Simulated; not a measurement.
# SrCu2Ge2: relaxation and properties

The task, for SrCu2Ge2: find the equilibrium cell, see whether it has a gap, which orbitals make up the states near it and how charge is shared and see how the gap depends on the functional.

Method: DFT PBE, scalar-relativistic, plane waves, PAW.

## 1. The starting structure

It takes space group I4/mmm (No. 139, tetragonal). Conventional cell: a = 4.243 Å, b = 4.243 Å, c = 10.233 Å, α = 90.00°, β = 90.00°, γ = 90.00°. Sr (site symmetry 4/mmm) is surrounded by 8 Ge at 3.27 Å and 8 Cu at 3.32 Å. Around Cu (site symmetry -4m2) lie 4 Ge at 2.47 Å. Ge (site symmetry 4mm) is surrounded by 4 Cu at 2.47 Å and 1 Ge at 2.60 Å.

Coordinates:

```cif
data_structure
_symmetry_space_group_name_H-M 'I4/mmm'
_symmetry_Int_Tables_number 139
_cell_length_a 4.2425
_cell_length_b 4.2425
_cell_length_c 10.2334
_cell_angle_alpha 90.000
_cell_angle_beta 90.000
_cell_angle_gamma 90.000
_cell_volume 184.19
loop_
_atom_site_label
_atom_site_type_symbol
_atom_site_symmetry_multiplicity
_atom_site_Wyckoff_symbol
_atom_site_fract_x
_atom_site_fract_y
_atom_site_fract_z
_atom_site_occupancy
Sr1 Sr 2 a 0.00000 0.00000 0.00000 1
Cu1 Cu 4 d 0.50000 0.00000 0.25000 1
Ge1 Ge 4 e 0.50000 0.50000 0.12698 1
```

The structure comes from the Materials Project (structure only).

(A quick probe on a coarse mesh, which set the mesh and smearing, is not shown.)

## 3. The relaxation

File input.yaml:

```yaml
crystal:
  lattice:
    - [-2.121256355, 2.121256355, 5.1166793676]
    - [2.121256355, -2.121256355, 5.1166793676]
    - [2.121256355, 2.121256355, -5.1166793676]
  atoms:
    - { symbol: Sr, position: [0.0, 0.0, 0.0] }
    - { symbol: Cu, position: [0.25, 0.75, 0.5] }
    - { symbol: Cu, position: [0.75, 0.25, 0.5] }
    - { symbol: Ge, position: [0.6269779, 0.6269779, 0.0] }
    - { symbol: Ge, position: [0.3730221, 0.3730221, 0.0] }
basis:
  ecutwfc: 420
kpoints:
  mp_grid: { grid: [12, 12, 12] }
hamiltonian:
  xc: pbe
scf:
  occupations: { method: gaussian, width: 0.1 }
output:
  forces: true
  stress: true
  eigenvalues: true
  write_density: true
  write_potential: true
  elf: true
  volumetric_format: npy
relax:
  adjacent_minimum: "off"
  f_tol: 0.005
  max_steps: 80
  cell: { stress_tol: 0.05 }
```

Run with:

```
$ dft run input.yaml --threads 1 --pin off --max-ram 2560MiB --backend cpu --events-out ev --progress --plain --runs-dir out
```

Further runs follow: bands, states and charges; the same geometry with r2SCAN; level of theory: LDA.

What does the calculation give? Wanted: relaxed cell; volume; formation energy; gap; states at the Fermi level; Bader charges (for each run or level that gives them).

The runs gave:

| quantity | value |
| --- | --- |
| relaxed cell (conventional) | a = 4.293 Å, b = 4.293 Å, c = 10.287 Å, α = 90.00°, β = 90.00°, γ = 90.00° |
| space group (0.01 Å) | I4/mmm (No. 139) |
| volume | 18.96 Å³/atom |
| formation energy (elements from runs with the same settings, not shown) | -0.38 eV/atom |
| gap | none (metal) |
| states at the Fermi level | 1.61 per eV per cell |
| Bader charges | Sr +1.32, Cu -0.17, Ge -0.49 e |
| gap (r2SCAN) | none (metal) |
| states at the Fermi level (r2SCAN) | 1.56 per eV per cell |
| Bader charges (r2SCAN) | Sr +1.38, Cu -0.13, Ge -0.56 e |
| gap (LDA) | none (metal) |
| states at the Fermi level (LDA) | 1.61 per eV per cell |
| Bader charges (LDA) | Sr +1.28, Cu -0.21, Ge -0.43 e |

In words: The relaxed volume is 2.9 % larger than at the start. Bands cross the Fermi level: a metal at this level of theory. Of the projected weight within 0.25 eV of the Fermi level, the largest part is Ge 4p (72 %). The projections leave out shells that the potentials don't hold, such as empty d states. Bader charges reach 1.3 e, so charge transfer in this metal is strong. All levels find a metal. At this fixed cell LDA gives -6.8 GPa, so it would relax to a smaller volume.

Wall-clock times with 5 atoms in the input, where recorded: PBE single point (2 runs), 7.9 s to 4 min each; LDA single point, 4 min; PBE cell relaxation, 4.6 min; r2SCAN single point, 6.5 min. They ran on one thread of AMD EPYC 7R43 (Zen 3). This isn't a like-for-like benchmark. The hosts were shared, and the program was a development build.
